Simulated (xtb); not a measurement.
# CH4OS2Si (SMILES SS[SiH]1CO1): a chain of runs

We compute a structure relaxation (singlet CH4OS2Si, GFN-FF), then a structure relaxation (singlet PF3, GFN-FF), then a geometry optimisation (singlet CH4F3OPS2Si, GFN-FF) of CH4OS2Si and its partners. 

The results are computed with xtb 6.7.1 later snapshot.

1 further run of the same task is left out (it didn't finish).

## 1. The system as given

CH4OS2Si: 9 atoms, total charge 0, spin state singlet. SMILES: `SS[SiH]1CO1`. The coordinates come from a GFN2-xTB relaxation. This is one conformer, not always the lowest. The run starts from this shape.

Bond lengths: S1–S2 2.064 Å, S2–Si3 2.157 Å, Si3–C4 1.841 Å, Si3–O5 1.639 Å, C4–O5 1.476 Å, S1–H6 1.337 Å, Si3–H7 1.438 Å, C4–H8 1.079 Å, C4–H9 1.081 Å. Some angles: S1–S2–Si3 102.7°, S2–Si3–C4 119.8°, S2–Si3–O5 116.6°, C4–Si3–O5 49.8°, Si3–C4–O5 58.0°, Si3–O5–C4 72.2°, S2–S1–H6 97.3°, S2–Si3–H7 112.8°, C4–Si3–H7 124.0°, O5–Si3–H7 119.1°.

## 2. A structure relaxation at GFN-FF (run 1)

Input file xtb.inp:

```
$chrg 0
$spin 0
$end
```

Input file mol.coord:

```
$coord
     -0.053668221939      4.627731409335      1.627999056365  s
      2.380771458110      3.030251429882     -0.967842131988  s
      1.812096175426     -0.965479974333     -0.391494561239  si
     -1.377194605105     -2.179704598450      0.284895110549  c
     -0.233494559959     -2.357565621299     -2.253290533743  o
     -1.942487278025      5.136993702660      0.027873460338  h
      4.103748149499     -2.271488596323      0.261802657306  h
     -1.646745139521     -4.022754487797      1.115032899835  h
     -3.043007081224     -0.997983263676      0.295042939838  h
$end
```

Started as:

```console
xtb mol.coord --gfnff -I xtb.inp -o tight --parallel 1 > out.txt 2> xtb.err
```

Output:

```text
* xtb version 6.7.1
[...]
   *** GEOMETRY OPTIMIZATION CONVERGED AFTER 47 ITERATIONS ***
[...]
         ::                     SUMMARY                     ::
         :::::::::::::::::::::::::::::::::::::::::::::::::::::
         :: total energy              -1.091259007421 Eh    ::
         :: gradient norm              0.000308746668 Eh/a0 ::
         ::.................................................::
         :: bond energy               -1.112732201249 Eh    ::
         :: angle energy               0.034328465654 Eh    ::
         :: torsion energy             0.000956523934 Eh    ::
         :: repulsion energy           0.047633389379 Eh    ::
         :: electrostat energy        -0.053106990134 Eh    ::
         :: dispersion energy         -0.005670688884 Eh    ::
         :: HB energy                 -0.000000389183 Eh    ::
         :: XB energy                  0.000000000000 Eh    ::
         :: bonded atm energy         -0.002667116939 Eh    ::
         :: external energy            0.000000000000 Eh    ::
         :: add. restraining           0.000000000000 Eh    ::
         :: total charge               0.000000000000 e     ::
[...]
molecular dipole:
                 x           y           z       tot (Debye)
 q only:        0.192      -0.473       0.549       1.904
           -------------------------------------------------
          |                Geometry Summary                 |
[...]
          | TOTAL ENERGY               -1.091259007421 Eh   |
          | GRADIENT NORM               0.000308746668 Eh/α |
           -------------------------------------------------
########################################################################
[...]
```

Standard error:

```text
normal termination of xtb
```

Wall time 0.017 s (1 thread of Arm Neoverse V2, shared host).

The path in brief:

```tsv
step	energy from the first frame kept (eV)
0	0.0000
2	-0.2153
4	-0.2554
6	-0.2745
8	-0.2858
10	-0.3090
12	-0.3619
14	-0.3660
16	-0.3990
18	-0.4060
20	-0.4139
22	-0.4239
24	-0.4311
26	-0.4395
28	-0.4433
30	-0.4457
32	-0.4474
34	-0.4484
36	-0.4489
38	-0.4492
40	-0.4496
42	-0.4498
44	-0.4499
46	-0.4499
```

After the run. Bond lengths: S1–S2 2.031 Å, S2–Si3 2.165 Å, Si3–C4 1.883 Å, Si3–O5 1.689 Å, C4–O5 1.380 Å, S1–H6 1.344 Å, Si3–H7 1.463 Å, C4–H8 1.087 Å, C4–H9 1.087 Å. Some angles: S1–S2–Si3 97.0°, S2–Si3–C4 120.7°, S2–Si3–O5 99.3°, C4–Si3–O5 45.0°, Si3–C4–O5 60.0°, Si3–O5–C4 74.9°, S2–S1–H6 86.6°, S2–Si3–H7 107.3°, C4–Si3–H7 116.4°, O5–Si3–H7 91.0°.

## 3. PF3: a geometry optimisation at GFN-FF (run 2)

Input file struc.tmol:

```
$coord
      1.576787478388     -1.253266365852      1.652565495985  f
     -0.562193522076      0.594507838807      0.741339558691  p
     -2.006700171740     -1.316194245802     -1.014593956312  f
      0.992106215429      1.975141745459     -1.379500070977  f
$end
```

Started as:

```console
xtb --gfnff -o tight --parallel 1 -- struc.tmol > run.log
```

Output:

```text
* xtb version 6.7.1
[...]
   *** GEOMETRY OPTIMIZATION CONVERGED AFTER 7 ITERATIONS ***
[...]
         ::                     SUMMARY                     ::
         :::::::::::::::::::::::::::::::::::::::::::::::::::::
         :: total energy              -0.281280399658 Eh    ::
         :: gradient norm              0.000004468771 Eh/a0 ::
         ::.................................................::
         :: bond energy               -0.251163510097 Eh    ::
         :: angle energy               0.003068715532 Eh    ::
         :: torsion energy             0.000000000000 Eh    ::
         :: repulsion energy           0.027520564605 Eh    ::
         :: electrostat energy        -0.059791684525 Eh    ::
         :: dispersion energy         -0.000914485174 Eh    ::
         :: HB energy                  0.000000000000 Eh    ::
         :: XB energy                  0.000000000000 Eh    ::
         :: bonded atm energy          0.000000000000 Eh    ::
         :: external energy            0.000000000000 Eh    ::
         :: add. restraining           0.000000000000 Eh    ::
         :: total charge               0.000000000000 e     ::
[...]
molecular dipole:
                 x           y           z       tot (Debye)
 q only:       -0.550       0.582       0.726       2.747
           -------------------------------------------------
          |                Geometry Summary                 |
[...]
          | TOTAL ENERGY               -0.281280399658 Eh   |
          | GRADIENT NORM               0.000004468771 Eh/α |
           -------------------------------------------------
########################################################################
[...]
```

Standard error:

```text
normal termination of xtb
```

Wall time 0.013 s (1 thread of Arm Neoverse V2, shared host).

Steps, from the record of the run:

```tsv
step	energy from the first frame kept (eV)
0	0.0000
1	-0.0156
2	-0.0346
3	-0.0347
4	-0.0349
5	-0.0350
6	-0.0350
```

After the run. Bond lengths: F1–P2 1.544 Å, P2–F3 1.544 Å, P2–F4 1.544 Å. Angles: F1–P2–F3 96.3°, F1–P2–F4 96.3°, F3–P2–F4 96.3°.

## 4. CH4F3OPS2Si: a geometry optimisation at GFN-FF (run 3)

Edit mol.coord of step 2 so:

```diff
@@ -10,2 +10,6 @@
      -3.043007081224     -0.997983263676      0.295042939838  h
+      5.814195956681      0.773049163062     -5.169137944040  f
+      4.211613716692      0.558924295881     -7.660269407828  p
+      5.858321061691      2.371398416532     -9.340765055935  f
+      2.097482614767      2.513997149896     -6.933537432081  f
 $end
```

Started as:

```console
xtb mol.coord -o tight --gfnff --parallel 1 > mol.out
```

Output:

```text
* xtb version 6.7.1
[...]
   *** GEOMETRY OPTIMIZATION CONVERGED AFTER 42 ITERATIONS ***
[...]
         ::                     SUMMARY                     ::
         :::::::::::::::::::::::::::::::::::::::::::::::::::::
         :: total energy              -1.392315980438 Eh    ::
         :: gradient norm              0.000357725744 Eh/a0 ::
         ::.................................................::
         :: bond energy               -1.365733065479 Eh    ::
         :: angle energy               0.035862540011 Eh    ::
         :: torsion energy             0.001092528113 Eh    ::
         :: repulsion energy           0.079126148612 Eh    ::
         :: electrostat energy        -0.115868916801 Eh    ::
         :: dispersion energy         -0.009611454629 Eh    ::
         :: HB energy                 -0.000001546120 Eh    ::
         :: XB energy                 -0.017007534736 Eh    ::
         :: bonded atm energy         -0.000174679408 Eh    ::
         :: external energy            0.000000000000 Eh    ::
         :: add. restraining           0.000000000000 Eh    ::
         :: total charge               0.000000000000 e     ::
[...]
molecular dipole:
                 x           y           z       tot (Debye)
 q only:       -0.721      -1.105       0.999       4.207
           -------------------------------------------------
          |                Geometry Summary                 |
[...]
          | TOTAL ENERGY               -1.392315980438 Eh   |
          | GRADIENT NORM               0.000357725744 Eh/α |
           -------------------------------------------------
########################################################################
[...]
```

Standard error:

```text
normal termination of xtb
```

Run time: 0.017 s. Hardware: 1 thread of Arm Neoverse V2, shared host.

The path in brief:

```tsv
step	energy from the first frame kept (eV)
0	0.0000
2	-0.2811
4	-0.3675
6	-0.4347
8	-0.5032
10	-0.5857
12	-0.6618
14	-0.6765
16	-0.7199
18	-0.7487
20	-0.7575
22	-0.7609
24	-0.7628
26	-0.7647
28	-0.7664
30	-0.7673
32	-0.7681
34	-0.7690
36	-0.7696
38	-0.7699
40	-0.7700
41	-0.7700
```

After the run. Bond lengths: S1–S2 2.033 Å, S2–Si3 2.171 Å, Si3–C4 1.884 Å, Si3–O5 1.712 Å, C4–O5 1.408 Å, F10–P11 1.548 Å, P11–F12 1.544 Å, P11–F13 1.548 Å, S1–H6 1.343 Å, Si3–H7 1.464 Å, C4–H8 1.087 Å, C4–H9 1.087 Å. Some angles: S1–S2–Si3 98.5°, S2–Si3–C4 120.6°, S2–Si3–O5 100.7°, C4–Si3–O5 45.8°, Si3–C4–O5 60.7°, Si3–O5–C4 73.6°, F10–P11–F12 95.2°, F10–P11–F13 96.3°, F12–P11–F13 95.0°, S2–S1–H6 87.0°.

## 5. Outcome

| quantity | value |
| --- | --- |
| run 1, GFN-FF: steric energy (arbitrary zero) | -1.09126 Eh |
| run 1, GFN-FF: dipole moment (from atomic charges) | 1.90 D |
| run 1, GFN-FF: dispersion energy | -14.89 kJ/mol |
| PF3: steric energy (arbitrary zero) | -0.28128 Eh |
| PF3: dipole moment (from atomic charges) | 2.75 D |
| PF3: dispersion energy | -2.40 kJ/mol |
| CH4F3OPS2Si: steric energy (arbitrary zero) | -1.39232 Eh |
| CH4F3OPS2Si: dipole moment (from atomic charges) | 4.21 D |
| CH4F3OPS2Si: dispersion energy | -25.23 kJ/mol |

The optimisation (run 1, GFN-FF) took 47 steps and changed the energy by -0.450 eV. The optimisation (PF3) took 7 steps and changed the energy by -0.035 eV. The optimisation (CH4F3OPS2Si) took 42 steps and changed the energy by -0.770 eV.
